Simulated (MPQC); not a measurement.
# SnH4 (SMILES [SnH4]) at KMLYP/STO-3G

What is the energy difference between two shapes of SnH4 at KMLYP/STO-3G? 

Program for the calculation: MPQC 2.3.1.

## 1. The system as given

SnH4: 5 atoms, total charge 0, spin state singlet. As SMILES, `[SnH4]`. Geometry: a GFN2-xTB relaxation, a rough one for these elements and not checked as a minimum.

Bond lengths: Sn1–H2 1.639 Å, Sn1–H3 1.639 Å, Sn1–H4 1.639 Å, Sn1–H5 1.638 Å. Angles: H2–Sn1–H3 109.4°, H2–Sn1–H4 109.5°, H2–Sn1–H5 109.5°, H3–Sn1–H4 109.5°, H3–Sn1–H5 109.5°, H4–Sn1–H5 109.4°.

## 2. Energy and forces at KMLYP/STO-3G

Input file run.in:

```
% emacs should use -*- KeyVal -*- mode
molecule<Molecule>: (
    symmetry = auto
    unit = angstrom
    { atoms geometry } = {
        Sn [ -0.000070     0.000000    -0.000210 ]
        H  [ 0.791560    -0.820710     1.176480 ]
        H  [ -1.503540     0.387910     0.523460 ]
        H  [ -0.111570    -0.937060    -1.339770 ]
        H  [ 0.823620     1.369850    -0.359960 ]
    }
)
basis<GaussianBasisSet>: (
    name = "STO-3G"
    molecule = $:molecule
    basisdir = "."
    puream = yes
)
mpqc: (
    checkpoint = no
    savestate = no
    restart = no
    do_energy = yes
    do_gradient = yes
    optimize = no
    mole<CLKS>: (
        molecule = $:molecule
        basis = $:basis
        total_charge = 0
        memory = 1000000000
        print_evals = yes
        maxiter = 60
        functional<StdDenFunctional>: ( name = "KMLYP" )
        integrator<RadialAngularIntegrator>: ( grid = coarse )
    )
)
```

The basis set STO-3G is read from a file made from the Basis Set Exchange's data (not shown).

On the command line:

```
mpqc run.in > run.out
```

Log, shortened:

```text
MPQC: Massively Parallel Quantum Chemistry
[...]
  CLSCF::init: total charge = 0
[...]
  nbasis = 31
[...]
  WARNING: BeckeIntegrationWeight usually uses the atomic maximum
           probability radius, however this is not available for
[...]
  Integrated electron density error = 0.000657110786
  iter     1 energy = -5966.1091767734 delta = 5.83485e-01
[...]
  Integrated electron density error = 0.000063104298
  iter     6 energy = -5966.3247343333 delta = 1.58935e-06
  Integrated electron density error = 0.000063104304
  iter     7 energy = -5966.3247343337 delta = 2.79805e-07
  Integrated electron density error = 0.000063104302
  iter     8 energy = -5966.3247343332 delta = 1.06758e-08
[...]
  LUMO is    28   A =   0.360703
  total scf energy = -5966.3247343332
[...]
  Integrated electron density error = 0.000063103107
  Total Gradient:
[...]
Value of the MolecularEnergy: -5966.3247343332
  Gradient of the MolecularEnergy:
      1    0.0001219161
      2   -0.0000246285
      3   -0.0000203200
      4    0.0041908339
      5   -0.0043795320
      6    0.0063057539
      7   -0.0081016426
      8    0.0021033677
      9    0.0028702533
     10   -0.0006114565
     11   -0.0050549278
     12   -0.0071808733
[...]
        symmetry = c1
[...]
```

It took 1.4 s on 1 thread of Arm Neoverse V2, shared host.

## 3. The distorted shape

Input file input.in:

```
% H4Sn
molecule<Molecule>: (
  symmetry = auto
  unit = angstrom
  { atoms geometry } = {
    Sn [ 0.018702 -0.077727 -0.104068 ]
    H  [ 0.876609 -0.868120 1.099113 ]
    H  [ -1.516959 0.325537 0.612264 ]
    H  [ -0.212172 -0.976399 -1.225788 ]
    H  [ 0.759598 1.336588 -0.358028 ]
  }
)
basis<GaussianBasisSet>: (
  name = "STO-3G"
  molecule = $:molecule
  basisdir = "."
  puream = yes
)
mpqc: (
  checkpoint = no
  savestate = no
  restart = no
  do_energy = yes
  do_gradient = yes
  optimize = no
  mole<CLKS>: (
    molecule = $:molecule
    basis = $:basis
    total_charge = 0
    memory = 1000000000
    print_evals = yes
    maxiter = 60
    functional<StdDenFunctional>: ( name = "KMLYP" )
    integrator<RadialAngularIntegrator>: ( grid = coarse )
  )
)
```

The basis set STO-3G is read from a file made from the Basis Set Exchange's data (not shown).

On the command line:

```
mpqc input.in > input.out
```

Log, shortened:

```text
MPQC: Massively Parallel Quantum Chemistry
[...]
  CLSCF::init: total charge = 0
[...]
  nbasis = 31
[...]
  WARNING: BeckeIntegrationWeight usually uses the atomic maximum
           probability radius, however this is not available for
[...]
  Integrated electron density error = -0.000078705740
  iter     1 energy = -5966.0782913309 delta = 5.83747e-01
[...]
  Integrated electron density error = -0.000030845731
  iter     6 energy = -5966.3093644247 delta = 5.54205e-06
  Integrated electron density error = -0.000030845691
  iter     7 energy = -5966.3093644238 delta = 5.79483e-07
  Integrated electron density error = -0.000030845699
  iter     8 energy = -5966.3093644247 delta = 6.05443e-08
[...]
  LUMO is    28   A =   0.314767
  total scf energy = -5966.3093644247
[...]
  Integrated electron density error = -0.000030847105
  Total Gradient:
[...]
Value of the MolecularEnergy: -5966.3093644247
  Gradient of the MolecularEnergy:
      1    0.0152117498
      2   -0.0398526083
      3   -0.0878899534
      4    0.0084739828
      5   -0.0080531325
      6    0.0138545439
      7   -0.0306387844
      8    0.0084374958
      9    0.0152539029
     10    0.0069620361
     11    0.0357450923
     12    0.0531707446
[...]
        symmetry = c1
[...]
```

Wall time 1.4 s (1 thread of Arm Neoverse V2, shared host).

## 4. Results

Level: KMLYP/STO-3G.

| quantity | value |
| --- | --- |
| first shape: total energy | -5966.32473 Eh |
| first shape: HOMO energy | -9.21 eV |
| first shape: LUMO energy | 9.82 eV |
| first shape: HOMO–LUMO gap | 19.02 eV |
| first shape: largest force on an atom | 0.455 eV/Å |
| distorted shape: total energy | -5966.30936 Eh |
| distorted shape: HOMO energy | -8.78 eV |
| distorted shape: LUMO energy | 8.57 eV |
| distorted shape: HOMO–LUMO gap | 17.35 eV |
| distorted shape: largest force on an atom | 5.024 eV/Å |
| energy change with the atoms displaced | 0.418 eV |

**Reading.** With the atoms displaced the energy rises by 0.42 eV (40.4 kJ/mol). The first shape isn't relaxed at this level, so the change isn't measured from a minimum. The minimal basis adds a large error of its own. The largest force (first shape) is 0.46 eV/Å: the shape isn't a stationary point for this species at this level. Relativity is left out (first shape) although the molecule holds a heavy atom. Relativity is left out (distorted shape) although the molecule holds a heavy atom.
